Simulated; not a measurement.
# Ga: structure types compared, part 2 of 2

2 trial structures of Ga are relaxed, then compared.

DFT PBE, scalar-relativistic, plane waves, PAW. The steps go on from the part before.

## (4) The relaxation (candidate A)

File input.yaml:

```yaml
crystal:
  lattice:
    - [4.4552079731, 0.0, 0.0]
    - [-2.2276039866, 3.8583232839, 0.0]
    - [0.0, 0.0, 2.7561732478]
  atoms:
    - { symbol: Ga, position: [0.3333333333, 0.6666666667, 0.0] }
    - { symbol: Ga, position: [0.6666666667, 0.3333333333, 0.0] }
basis:
  ecutwfc: 420
kpoints:
  mp_grid: { grid: [15, 15, 20] }
hamiltonian:
  xc: pbe
scf:
  occupations: { method: gaussian, width: 0.1 }
output:
  forces: true
  stress: true
  eigenvalues: true
relax:
  adjacent_minimum: "off"
  f_tol: 0.01
  max_steps: 80
  cell: { stress_tol: 0.05 }
```

Output, cut to the lines that bear on the results:

```text
Warning: RAYON_NUM_THREADS=1 ignored (pool sized by the plan → 1); use --threads N
[...]
Pseudopotentials: kind: paw
Pseudopotential: Ga, paw, valence charge 13, recommended cutoff 420 eV (normal), Ga.paw
Functional definition: PBE
[...]
Crystal: 2 atoms, lattice volume = 47.378 Å³
Basis set: ecut = 420 eV, 939 PW (Γ), exchange–correlation on 60×60×40 points (8 copies of the dense FFT grid, shifted against one another)
Bands: 17, of which v1, the nominal top of the filled ones, is band 13 counted from 1 (12 counted from 0)
Symmetry: 24 space group operations
Space group: P6/mmm (ITA 191), of the structure as read, at distance tolerance 3.6e-5 Å
k-points: 297 of 4500
[...]
SCF iter   1: F=—  HF=-7565.774766 eV  |F-HF|=—  |Δ(HF+E_count)|=         —  Δρ=2.05e-3  dr2=2.33e-3  ethr=1.77e-3  ⟨swp⟩=5.2  Hψ=22313  notcnv=0
[...]
  atom   2  Ga    -0.00000000    -0.00000000     0.00000000
[...]
--- Stress (GPa, compression-positive) ---
       -0.048183      -0.000000       0.000000
       -0.000000      -0.048183       0.000000
        0.000000       0.000000       0.023506
  P = ⅓ Tr σ = -0.0243 GPa (-0.243 kbar)
--- Band table (eV; the first three rows and the last of 297) ---
  k-point 0: bands = ["-8.3714", "-8.1530", "-8.1217", "-8.1217", "-8.0060", "-8.0060", "-7.9697", "-7.9697", "-7.8611", "-7.8611", "-3.2642", "5.2358", "6.1864", "6.1864", "9.9366", "9.9366", "12.8896"]
[...]
--- Relaxed structure (2 steps of the walk, 2 accepted, 1 SCFs on fresh bases) ---
  F+E_penalty+E_count = -7565.77399203 eV   max|allowed force component| = 2.776e-17 eV/Å   (the final SCF, on the basis selected at the relaxed cell)
  cell:  # Å, volume = 47.3518 Å³
    - [4.452991382002424, 2.885316108443164e-11, 0.0]
    - [-2.2264956910261997, 3.8564036596328486, 0.0]
    - [0.0, 0.0, 2.75741762537574]
  atoms:
    - { symbol: Ga, position: [0.3333333333333333, 0.6666666666666667, 0.0] }
    - { symbol: Ga, position: [0.6666666666666667, 0.3333333333333333, 0.0] }
```

It took 50 s on 1 thread of an Arm CPU, shared host; peak memory 0.48 GiB.

Step by step:

```csv
step,E - E(step 1) (eV/cell),largest force component (eV/Å),pressure (GPa),volume (Å³)
1,0.0000,0.0000,-0.04,47.38
2,0.0000,0.0000,-0.02,47.35
3,0.0000,0.0000,-0.02,47.35
```

Step 1 is the start. Step 3 repeats the geometry before it on a plane-wave basis chosen anew for that cell, so its energy need not be comparable with the rows above.

|  | before | after | change |
| --- | --- | --- | --- |
| a (Å) | 4.455 | 4.453 | 0.0 % |
| b (Å) | 4.455 | 4.453 | 0.0 % |
| c (Å) | 2.756 | 2.757 | 0.0 % |
| volume (Å³/atom) | 23.69 | 23.68 | -0.1 % |
| shortest distance (Å) | 2.572 | 2.571 | 0.0 % |
| space group (0.01 Å) | P6/mmm | P6/mmm | same |

Forces and stress were held to the start's 24 operations: a distortion of lower symmetry was not tested.

## (5) Candidate B: beta-tungsten (A15) type (Pm-3n, No. 223)

It takes space group Pm-3n (No. 223, cubic). The conventional cell has a = 5.377 Å, b = 5.377 Å, c = 5.377 Å, α = 90.00°, β = 90.00°, γ = 90.00°. Around Ga (site symmetry m-3) lie 12 Ga at 3.01 Å. 

```
CELL_PARAMETERS angstrom
5.37717 0.00000 0.00000
0.00000 5.37717 0.00000
0.00000 0.00000 5.37717
ATOMIC_POSITIONS crystal
Ga 0.50000 0.50000 0.50000
Ga 0.00000 0.00000 0.00000
Ga 0.25000 0.00000 0.50000
Ga 0.50000 0.25000 0.00000
Ga 0.50000 0.75000 0.00000
Ga 0.75000 0.00000 0.50000
Ga 0.00000 0.50000 0.75000
Ga 0.00000 0.50000 0.25000
```

## (6) Quick check of gap, pressure and forces (candidate B)

File input.yaml:

```yaml
crystal:
  lattice:
    - [5.3771721149, 0.0, 0.0]
    - [0.0, 5.3771721149, 0.0]
    - [0.0, 0.0, 5.3771721149]
  atoms:
    - { symbol: Ga, position: [0.5, 0.5, 0.5] }
    - { symbol: Ga, position: [0.0, 0.0, 0.0] }
    - { symbol: Ga, position: [0.25, 0.0, 0.5] }
    - { symbol: Ga, position: [0.5, 0.25, 0.0] }
    - { symbol: Ga, position: [0.5, 0.75, 0.0] }
    - { symbol: Ga, position: [0.75, 0.0, 0.5] }
    - { symbol: Ga, position: [0.0, 0.5, 0.75] }
    - { symbol: Ga, position: [0.0, 0.5, 0.25] }
basis:
  ecutwfc: 420
kpoints:
  mp_grid: { grid: [4, 4, 4] }
hamiltonian:
  xc: pbe
scf:
  occupations: { method: gaussian, width: 0.1 }
  lower_state_search: "off"
output:
  forces: true
  stress: true
  eigenvalues: true
```

Output, cut to the lines that bear on the results:

```text
Warning: RAYON_NUM_THREADS=1 ignored (pool sized by the plan → 1); use --threads N
[...]
Pseudopotentials: kind: paw
Pseudopotential: Ga, paw, valence charge 13, recommended cutoff 420 eV (normal), Ga.paw
Functional definition: PBE
[...]
Crystal: 8 atoms, lattice volume = 155.475 Å³
Basis set: ecut = 420 eV, 2969 PW (Γ), exchange–correlation on 72×72×72 points (8 copies of the dense FFT grid, shifted against one another)
Bands: 63, of which v1, the nominal top of the filled ones, is band 52 counted from 1 (51 counted from 0)
Symmetry: 48 space group operations
Space group: Pm-3n (ITA 223), of the structure as read, at distance tolerance 5.4e-5 Å
k-points: 10 of 64
[...]
SCF iter   1: F=—  HF=-30263.999343 eV  |F-HF|=—  |Δ(HF+E_count)|=         —  Δρ=2.15e-3  dr2=7.83e-3  ethr=1.77e-3  ⟨swp⟩=5.6  Hψ=2134  notcnv=0
[...]
SCF iter   7: F=-30263.993201 eV  HF=-30263.993201 eV  |F-HF|=5.40e-9  |Δ(HF+E_count)|=   2.50e-7  Δρ=3.35e-6  dr2=1.35e-8  ethr=9.62e-11  ⟨swp⟩=8.3  Hψ=2677  notcnv=0
[...]
SCF converged after 7 iterations
Free energy (F): -30263.993201 eV
[...]
E sigma→0 (E₀):  -30263.985696 eV
Entropy (-TS):   -0.015009 eV (-1.876 meV/atom)
Fermi energy:    9.354362 eV
[...]
--- Forces (eV/Å), atoms counted from 1 ---
  atom   1  Ga     0.00000000    -0.00000000     0.00000000
  atom   2  Ga     0.00000000     0.00000000     0.00000000
  atom   3  Ga     0.00000000    -0.00000000     0.00000000
  atom   4  Ga    -0.00000000     0.00000000     0.00000000
  atom   5  Ga     0.00000000     0.00000000     0.00000000
  atom   6  Ga     0.00000000     0.00000000     0.00000000
  atom   7  Ga     0.00000000     0.00000000     0.00000000
  atom   8  Ga    -0.00000000     0.00000000    -0.00000000
[...]
--- Stress (GPa, compression-positive) ---
       -0.293420       0.000000       0.000000
        0.000000      -0.293420       0.000000
        0.000000       0.000000      -0.293420
  P = ⅓ Tr σ = -0.2934 GPa (-2.934 kbar)
--- Band table (eV; the first three rows and the last of 10) ---
[...]
```

Wall time 7.5 s (1 thread of an Arm CPU, shared host); peak memory 0.4 GiB.

The probe gives pressure -0.3 GPa, largest force 0.00 eV/Å, gap on this mesh none (metal). The gap decides the next run's mesh: 8×8×8 points.

## (7) Relaxing cell and atoms (candidate B)

input.yaml: that of step 6 with these lines changed.

```diff
@@ -17,3 +17,3 @@
 kpoints:
-  mp_grid: { grid: [4, 4, 4] }
+  mp_grid: { grid: [8, 8, 8] }
 hamiltonian:
@@ -22,3 +22,2 @@
   occupations: { method: gaussian, width: 0.1 }
-  lower_state_search: "off"
 output:
@@ -27 +26,6 @@
   eigenvalues: true
+relax:
+  adjacent_minimum: "off"
+  f_tol: 0.01
+  max_steps: 80
+  cell: { stress_tol: 0.05 }
```

Output, cut to the lines that bear on the results:

```text
Warning: RAYON_NUM_THREADS=1 ignored (pool sized by the plan → 1); use --threads N
[...]
Pseudopotentials: kind: paw
Pseudopotential: Ga, paw, valence charge 13, recommended cutoff 420 eV (normal), Ga.paw
Functional definition: PBE
[...]
Crystal: 8 atoms, lattice volume = 155.475 Å³
Basis set: ecut = 420 eV, 2969 PW (Γ), exchange–correlation on 72×72×72 points (8 copies of the dense FFT grid, shifted against one another)
Bands: 63, of which v1, the nominal top of the filled ones, is band 52 counted from 1 (51 counted from 0)
Symmetry: 48 space group operations
Space group: Pm-3n (ITA 223), of the structure as read, at distance tolerance 5.4e-5 Å
k-points: 35 of 512
[...]
SCF iter   1: F=—  HF=-30263.720899 eV  |F-HF|=—  |Δ(HF+E_count)|=         —  Δρ=1.77e-3  dr2=2.66e-3  ethr=1.77e-3  ⟨swp⟩=5.7  Hψ=7616  notcnv=0  defer=6
[...]
--- Stress (GPa, compression-positive) ---
       -0.019952       0.000000       0.000000
        0.000000      -0.019952       0.000000
       -0.000000       0.000000      -0.019952
  P = ⅓ Tr σ = -0.0200 GPa (-0.200 kbar)
--- Band table (eV; the first three rows and the last of 35) ---
[...]
--- Relaxed structure (1 steps of the walk, 1 accepted, 1 SCFs on fresh bases) ---
  F+E_penalty+E_count = -30263.71644121 eV   max|allowed force component| = 2.067e-17 eV/Å   (the final SCF, on the basis selected at the relaxed cell)
  cell:  # Å, volume = 155.4754 Å³
    - [5.3771721149, 0.0, 0.0]
    - [0.0, 5.3771721149, 0.0]
    - [0.0, 0.0, 5.3771721149]
  atoms:
    - { symbol: Ga, position: [0.5, 0.5, 0.5] }
    - { symbol: Ga, position: [0.0, 0.0, 0.0] }
    - { symbol: Ga, position: [0.25, 0.0, 0.5] }
    - { symbol: Ga, position: [0.5, 0.25, 0.0] }
    - { symbol: Ga, position: [0.5, 0.7500000000000001, 0.0] }
    - { symbol: Ga, position: [0.7500000000000001, 0.0, 0.5] }
    - { symbol: Ga, position: [0.0, 0.5, 0.7500000000000001] }
    - { symbol: Ga, position: [0.0, 0.5, 0.25] }
```

Wall time 60 s (1 thread of an Arm CPU, shared host); peak memory 0.52 GiB.

Relaxation path:

```
step  energy from step 1 (eV/cell)  largest force component (eV/Å)  pressure (GPa)  volume (Å³)
   1                        0.0000                          0.0000           -0.02       155.48
   2                        0.0000                          0.0000           -0.02       155.48
```

Step 1 is the start. Step 2 repeats the geometry before it on a plane-wave basis chosen anew for that cell, so its energy need not be comparable with the rows above.

|  | before | after | change |
| --- | --- | --- | --- |
| a (Å) | 5.377 | 5.377 | 0.0 % |
| b (Å) | 5.377 | 5.377 | 0.0 % |
| c (Å) | 5.377 | 5.377 | 0.0 % |
| volume (Å³/atom) | 19.43 | 19.43 | 0.0 % |
| shortest distance (Å) | 2.689 | 2.689 | 0.0 % |
| space group (0.01 Å) | Pm-3n | Pm-3n | same |

The run keeps the 48 symmetry operations of the start, so it could not have lowered the symmetry.

## (8) What came out

The summary covers parts 1 to 2. Changes of volume or cell count from the first structure of part 1.

| candidate | start | space group at the end | atoms | volume (Å³/atom) | energy above the lowest (meV/atom) | gap on the mesh (eV) |
| --- | --- | --- | --- | --- | --- | --- |
| B | beta-tungsten (A15) type (Pm-3n, No. 223) | Pm-3n | 8 | 19.43 | 0.0 | 0.00 |
| A | lonsdaleite type (P6_3/mmc, No. 194) | P6/mmm | 2 | 23.68 | 77.5 | 0.00 |

B (Pm-3n) is lowest, 77 meV/atom under A. The ranking holds among these candidates alone. Candidate A ended in another space group than at the start: P6_3/mmc to P6/mmm.
